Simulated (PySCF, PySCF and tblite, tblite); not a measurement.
# C5H7FSi: a path driven as a shift of bonds, and NMR exchange, part 2 of 2

PySCF and tblite. Atoms count from 0. Earlier steps stand in the parts before.

## 11. The path in numbers

Job settings and geometry (Å):

```
{"job": {"smiles": "FC1=CC([SiH3])C=C1", "charge": 0, "mult": 1, "motion": "shift", "what": "ring whizzing, 1,2-shift on cyclopentadiene", "atoms": [4, 3, 5], "drives": [{"terms": [["d", [4, 3], 1], ["d", [4, 5], -1]], "neg": true, "n": 14}], "study": "path", "level": {"kind": "nmr", "xc": "PBE0", "basis": "pcSseg-1"}, "fields": [80, 270, 700], "first": 3, "seed": 937, "refine": {"xc": "PBE0", "basis": "def2-SVP"}, "kind": "path"}, "charge": 0, "multiplicity": 1}
F      3.744699     0.828732     2.084817
C      2.814315     0.853527     1.112833
C      1.494608     0.637870     1.273978
C      0.868671     0.692433    -0.061040
Si     0.372707    -1.114319    -0.526483
C      1.976110     1.078550    -0.956136
C      3.128578     1.125791    -0.257660
H      0.973475     0.431525     2.188401
H     -0.021898     1.311613    -0.131049
H     -0.659826    -1.548103     0.415565
H      1.561278    -1.956141    -0.446055
H     -0.171669    -1.089342    -1.885340
H      1.852226     1.256689    -2.008160
H      4.116013     1.338978    -0.622194
```

Log:

```text
stationary points (kcal/mol above the start)
  n  kind          group   xTB      DFT    lowest mode
  0  minimum      C1       0.00     0.00      88.4
  1  saddle       Cs       9.14    13.43    -268.2
  2  minimum      C1       0.00     0.00      88.3

GFN2-xTB energies: T/K, barrier G, reaction G (kcal/mol), k forward, k back (1/s)
 150.00     9.18    -0.00      0.132      0.131
 200.00     9.29    -0.00        295        292
 250.00     9.41    -0.00   3.09e+04   3.06e+04
 298.15     9.54    -0.00    6.3e+05   6.26e+05
 350.00     9.69    -0.00   6.48e+06   6.44e+06
 400.00     9.84    -0.00   3.48e+07   3.47e+07
 500.00    10.17    -0.00   3.72e+08   3.71e+08

PBE0-D3(BJ)/def2-SVP energies: T/K, barrier G, reaction G (kcal/mol), k forward, k back (1/s)
 150.00    12.56    -0.00   1.56e-06   1.53e-06
 200.00    12.67    -0.00     0.0593     0.0586
 250.00    12.80    -0.00         34       33.7
 298.15    12.93    -0.00   2.09e+03   2.07e+03
 350.00    13.07    -0.00      5e+04   4.96e+04
 400.00    13.23    -0.00   4.94e+05   4.91e+05
 500.00    13.56    -0.00   1.24e+07   1.23e+07

PBE0/pcSseg-1 + D3(BJ) energies: T/K, barrier G, reaction G (kcal/mol), k forward, k back (1/s)
 150.00    13.47    -0.00   7.43e-08   7.33e-08
 200.00    13.58    -0.00    0.00606    0.00599
 250.00    13.70    -0.00       5.48       5.43
 298.15    13.83    -0.00        452        448
 350.00    13.98    -0.00   1.36e+04   1.35e+04
 400.00    14.13    -0.00   1.58e+05   1.57e+05
 500.00    14.46    -0.00   4.96e+06   4.94e+06
```

Barriers by level (kcal/mol; entropies in cal/(mol K)). Zero-point and thermal terms come from xTB in every row. ΔG‡ leaves symmetry out; the rate counts one path; effective ΔG‡, where given, is the barrier that would give that rate by Eyring's equation alone:

```
                 level    ΔE‡  with zero-point    ΔH‡   ΔS‡  ΔG‡ (298 K)  ΔE of reaction  k at 298 K (1/s)  effective ΔG‡
              GFN2-xTB   9.14             8.98   8.53  -3.4         9.54            0.00           6.3e+05           9.54
  PBE0-D3(BJ)/def2-SVP  12.53            12.36  11.92  -3.4        12.93            0.00           2.1e+03          12.93
PBE0/pcSseg-1 + D3(BJ)  13.43            13.27  12.82  -3.4        13.83            0.00           4.5e+02          13.83
```

Sites that the driver pairs across this motion, and where their lines would merge (no couplings; faster rotations or exchange between molecules can average them sooner):

```
 nucleus  sites: shielding (ppm)  proton frequency (MHz)  spread (Hz)  coalescence (K)  lines at 298 K
$^{13}$C     C3: 143.5; C5: 41.1                      80         2059              332               2
$^{13}$C     C3: 143.5; C5: 41.1                     270         6950              352               2
$^{13}$C     C3: 143.5; C5: 41.1                     700        18017              370               2
$^{13}$C      C2: 71.1; C6: 52.6                      80          372              306               2
$^{13}$C      C2: 71.1; C6: 52.6                     270         1255              324               2
$^{13}$C      C2: 71.1; C6: 52.6                     700         3254              339               2
 $^{1}$H   H8: 27.86; H12: 24.57                      80          263              302               2
 $^{1}$H   H8: 27.86; H12: 24.57                     270          887              319               2
 $^{1}$H   H8: 27.86; H12: 24.57                     700         2301              333               2
 $^{1}$H   H7: 25.36; H13: 24.62                      80           59              283               1
 $^{1}$H   H7: 25.36; H13: 24.62                     270          200              298               1
 $^{1}$H   H7: 25.36; H13: 24.62                     700          519              311               2
```

## 12. Shieldings, start: BLYP/pcSseg-1

Job settings and geometry (Å):

```
{"job": {"kind": "nmr", "xc": "BLYP", "basis": "pcSseg-1", "pop": false}, "charge": 0, "multiplicity": 1}
F      3.740525     0.821911     2.072591
C      2.814931     0.857329     1.125641
C      1.487181     0.638225     1.292146
C      0.866899     0.706256    -0.056134
Si     0.373215    -1.083013    -0.522345
C      1.979301     1.086203    -0.965007
C      3.136591     1.132037    -0.256360
H      0.972586     0.412729     2.224660
H     -0.043451     1.323860    -0.140765
H     -0.676108    -1.573068     0.422824
H      1.585916    -1.945164    -0.441902
H     -0.193441    -1.114954    -1.906511
H      1.864267     1.255781    -2.036182
H      4.140877     1.329674    -0.631179
```

Log:

```text
coarse grid: 12480 points
cycle   1  E = -583.7373160756  dE =  7.690e-01  |g| = 6.332e-01  |ddm| = 3.526e+00
cycle   2  E = -583.6047534335  dE =  1.326e-01  |g| = 9.924e-01  |ddm| = 1.523e+00
cycle   3  E = -583.8215175400  dE = -2.168e-01  |g| = 1.361e-01  |ddm| = 1.014e+00
cycle   4  E = -583.8244783492  dE = -2.961e-03  |g| = 8.947e-02  |ddm| = 2.151e-01
cycle   5  E = -583.8265985667  dE = -2.120e-03  |g| = 1.152e-02  |ddm| = 1.022e-01
cycle   6  E = -583.8266249883  dE = -2.642e-05  |g| = 6.280e-03  |ddm| = 1.510e-02
cycle   7  E = -583.8266341631  dE = -9.175e-06  |g| = 1.582e-03  |ddm| = 7.094e-03
final grid: 117176 points
cycle   8  E = -583.8961485574  dE = -2.999e-05  |g| = 9.743e-03  |ddm| = 4.256e-02
cycle   9  E = -583.8960696902  dE =  7.887e-05  |g| = 2.108e-02  |ddm| = 2.774e-02
cycle  10  E = -583.8961682693  dE = -9.858e-05  |g| = 2.967e-03  |ddm| = 2.025e-02
cycle  11  E = -583.8961705366  dE = -2.267e-06  |g| = 6.029e-04  |ddm| = 3.164e-03
cycle  12  E = -583.8961706108  dE = -7.424e-08  |g| = 2.229e-04  |ddm| = 8.100e-04
cycle  13  E = -583.8961706219  dE = -1.104e-08  |g| = 4.169e-05  |ddm| = 2.241e-04
cycle  14  E = -583.8961706221  dE = -2.499e-10  |g| = 2.384e-05  |ddm| = 5.374e-05
converged SCF energy = -583.8961706221

GIAO shielding tensors (ppm)
atom      isotropic    diamagn.    paramagn.     s11        s22        s33       span
  0 F      281.092     469.776    -188.684    175.857    266.432    400.987    225.130
  1 C        1.576     254.904    -253.328    -72.594     29.280     48.041    120.634
  2 C       63.867     255.717    -191.850     -8.074     52.240    147.435    155.509
  3 C      131.539     248.506    -116.968    111.748    137.388    145.480     33.732
  4 Si     386.447     880.362    -493.916    333.986    379.515    445.840    111.855
  5 C       34.397     255.584    -221.188    -66.794     20.363    149.620    216.414
  6 C       45.393     256.075    -210.682    -42.463     43.764    134.877    177.339
  7 H       25.681      31.431      -5.750     23.899     26.056     27.089      3.190
  8 H       27.952      31.159      -3.207     24.374     25.701     33.781      9.406
  9 H       27.078      30.195      -3.117     23.675     25.050     32.508      8.833
 10 H       28.687      29.878      -1.191     24.873     27.754     33.436      8.563
 11 H       27.010      29.983      -2.973     23.610     24.852     32.569      8.958
 12 H       24.887      31.224      -6.337     23.591     24.402     26.669      3.078
 13 H       24.919      28.996      -4.077     23.573     24.430     26.753      3.179
```

It took 37 s on 1 thread of Arm Neoverse N1, shared host; peak memory 0.65 GiB.

This run: HOMO -5.39 eV, LUMO -1.50 eV; dipole 1.49 D.

## 13. Single-point energy, saddle of leg 1: BLYP/pcSseg-1

Job settings and geometry (Å):

```
{"job": {"kind": "sp", "xc": "BLYP", "basis": "pcSseg-1", "pop": false}, "charge": 0, "multiplicity": 1}
F      2.292976     0.306308     1.827800
C      1.266744     0.495192     1.009678
C     -0.065160     0.562760     1.424800
C     -0.851313     0.696765     0.257582
Si    -0.867518    -1.218833    -0.693762
C      0.058701     0.698822    -0.885518
C      1.372934     0.566422    -0.381177
H     -0.424287     0.475672     2.448378
H     -1.889867     1.030478     0.222323
H     -2.277920    -1.565481    -0.313095
H      0.118927    -2.003811     0.087754
H     -0.814900    -1.561591    -2.154697
H     -0.209158     1.034964    -1.888816
H      2.289842     0.482332    -0.961252
```

Log:

```text
coarse grid: 12480 points
cycle   1  E = -583.7108531161  dE =  8.478e-01  |g| = 6.374e-01  |ddm| = 3.528e+00
cycle   2  E = -583.5502494205  dE =  1.606e-01  |g| = 1.032e+00  |ddm| = 1.784e+00
cycle   3  E = -583.7991156945  dE = -2.489e-01  |g| = 9.634e-02  |ddm| = 1.316e+00
cycle   4  E = -583.8012271560  dE = -2.111e-03  |g| = 7.444e-02  |ddm| = 2.443e-01
cycle   5  E = -583.8026427941  dE = -1.416e-03  |g| = 1.503e-02  |ddm| = 9.709e-02
cycle   6  E = -583.8026965942  dE = -5.380e-05  |g| = 7.284e-03  |ddm| = 2.185e-02
cycle   7  E = -583.8027069442  dE = -1.035e-05  |g| = 1.949e-03  |ddm| = 8.703e-03
cycle   8  E = -583.8027078035  dE = -8.593e-07  |g| = 3.880e-04  |ddm| = 2.863e-03
final grid: 117176 points
cycle   9  E = -583.8714026002  dE = -2.889e-05  |g| = 9.785e-03  |ddm| = 3.684e-02
cycle  10  E = -583.8713441511  dE =  5.845e-05  |g| = 1.934e-02  |ddm| = 2.838e-02
cycle  11  E = -583.8714236048  dE = -7.945e-05  |g| = 1.773e-03  |ddm| = 1.997e-02
cycle  12  E = -583.8714241906  dE = -5.858e-07  |g| = 3.138e-04  |ddm| = 2.230e-03
cycle  13  E = -583.8714242088  dE = -1.811e-08  |g| = 1.666e-04  |ddm| = 4.943e-04
cycle  14  E = -583.8714242160  dE = -7.280e-09  |g| = 4.518e-05  |ddm| = 2.142e-04
cycle  15  E = -583.8714242165  dE = -4.727e-10  |g| = 1.800e-05  |ddm| = 6.780e-05
converged SCF energy = -583.8714242165
```

Run time: 27 s. Hardware: 1 thread of Arm Neoverse N1, shared host; peak memory 0.48 GiB.

Key values: HOMO -5.64 eV, LUMO -1.01 eV; dipole 1.74 D.

## 14. Second level: BLYP/pcSseg-1 + D3(BJ)

Job settings and geometry (Å):

```
{"job": {"smiles": "FC1=CC([SiH3])C=C1", "charge": 0, "mult": 1, "motion": "shift", "what": "ring whizzing, 1,2-shift on cyclopentadiene", "atoms": [4, 3, 5], "drives": [{"terms": [["d", [4, 3], 1], ["d", [4, 5], -1]], "neg": true, "n": 14}], "study": "path", "level": {"kind": "nmr", "xc": "BLYP", "basis": "pcSseg-1", "wide": true}, "fields": [80, 270, 700], "first": 3, "seed": 937, "refine": {"xc": "PBE0", "basis": "def2-SVP"}, "kind": "pathvar"}, "charge": 0, "multiplicity": 1}
F      3.744699     0.828732     2.084817
C      2.814315     0.853527     1.112833
C      1.494608     0.637870     1.273978
C      0.868671     0.692433    -0.061040
Si     0.372707    -1.114319    -0.526483
C      1.976110     1.078550    -0.956136
C      3.128578     1.125791    -0.257660
H      0.973475     0.431525     2.188401
H     -0.021898     1.311613    -0.131049
H     -0.659826    -1.548103     0.415565
H      1.561278    -1.956141    -0.446055
H     -0.171669    -1.089342    -1.885340
H      1.852226     1.256689    -2.008160
H      4.116013     1.338978    -0.622194
```

Log:

```text
stationary points (kcal/mol above the start)
  n  kind          group   xTB      DFT    lowest mode
  0  minimum      C1       0.00     0.00      88.4
  1  saddle       Cs       9.14    15.21    -268.2
  2  minimum      C1       0.00     0.00      88.3

GFN2-xTB energies: T/K, barrier G, reaction G (kcal/mol), k forward, k back (1/s)
 150.00     9.18    -0.00      0.132      0.131
 200.00     9.29    -0.00        295        292
 250.00     9.41    -0.00   3.09e+04   3.06e+04
 298.15     9.54    -0.00    6.3e+05   6.26e+05
 350.00     9.69    -0.00   6.48e+06   6.44e+06
 400.00     9.84    -0.00   3.48e+07   3.47e+07
 500.00    10.17    -0.00   3.72e+08   3.71e+08

PBE0-D3(BJ)/def2-SVP energies: T/K, barrier G, reaction G (kcal/mol), k forward, k back (1/s)
 150.00    12.56    -0.00   1.56e-06   1.53e-06
 200.00    12.67    -0.00     0.0593     0.0586
 250.00    12.80    -0.00         34       33.7
 298.15    12.93    -0.00   2.09e+03   2.07e+03
 350.00    13.07    -0.00      5e+04   4.96e+04
 400.00    13.23    -0.00   4.94e+05   4.91e+05
 500.00    13.56    -0.00   1.24e+07   1.23e+07

PBE0/pcSseg-1 + D3(BJ) energies: T/K, barrier G, reaction G (kcal/mol), k forward, k back (1/s)
 150.00    13.47    -0.00   7.43e-08   7.33e-08
 200.00    13.58    -0.00    0.00606    0.00599
 250.00    13.70    -0.00       5.48       5.43
 298.15    13.83    -0.00        452        448
 350.00    13.98    -0.00   1.36e+04   1.35e+04
 400.00    14.13    -0.00   1.58e+05   1.57e+05
 500.00    14.46    -0.00   4.96e+06   4.94e+06

BLYP/pcSseg-1 + D3(BJ) energies: T/K, barrier G, reaction G (kcal/mol), k forward, k back (1/s)
 150.00    15.25    -0.00   1.92e-10   1.89e-10
 200.00    15.36    -0.00   6.93e-05   6.86e-05
 250.00    15.48    -0.00      0.153      0.152
 298.15    15.61    -0.00       22.5       22.3
 350.00    15.76    -0.00   1.06e+03   1.05e+03
 400.00    15.91    -0.00   1.69e+04   1.68e+04
 500.00    16.24    -0.00    8.3e+05   8.26e+05
```

Barriers by level (kcal/mol; entropies in cal/(mol K)). Zero-point and thermal terms come from xTB in every row. ΔG‡ leaves symmetry out; the rate counts one path; effective ΔG‡, where given, is the barrier that would give that rate by Eyring's equation alone:

```
                 level    ΔE‡  with zero-point    ΔH‡   ΔS‡  ΔG‡ (298 K)  ΔE of reaction  k at 298 K (1/s)  effective ΔG‡
              GFN2-xTB   9.14             8.98   8.53  -3.4         9.54            0.00           6.3e+05           9.54
  PBE0-D3(BJ)/def2-SVP  12.53            12.36  11.92  -3.4        12.93            0.00           2.1e+03          12.93
PBE0/pcSseg-1 + D3(BJ)  13.43            13.27  12.82  -3.4        13.83            0.00           4.5e+02          13.83
BLYP/pcSseg-1 + D3(BJ)  15.21            15.05  14.60  -3.4        15.61            0.00                22          15.61
```

## 15. Results

This closing draws on all 2 parts.

```
                        quantity                               value
barrier (PBE0/pcSseg-1 + D3(BJ))  ΔE‡ 13.4, ΔG‡(298 K) 13.8 kcal/mol
              barrier (GFN2-xTB)                    ΔE‡ 9.1 kcal/mol
                   rate at 298 K                         4.5e+02 s⁻¹
                 end of the path   the start, renumbered or mirrored
      coalescence of $^{13}$C C3                    370 K at 700 MHz
```

In words: DFT puts the top 13.4 kcal/mol above the start (xTB: 9.1); the rate from the DFT barrier is 4.5e+02 s⁻¹ at 298 K. An error of 1.4 kcal/mol changes that rate tenfold. The $^{13}$C lines of C3 and its partners, 18017 Hz apart at 700 MHz, merge at 370 K, so by this path alone the exchange at 298 K is slow for them; other paths were not followed. BLYP/pcSseg-1 + D3(BJ) moves the barrier from 13.4 to 15.2 kcal/mol.
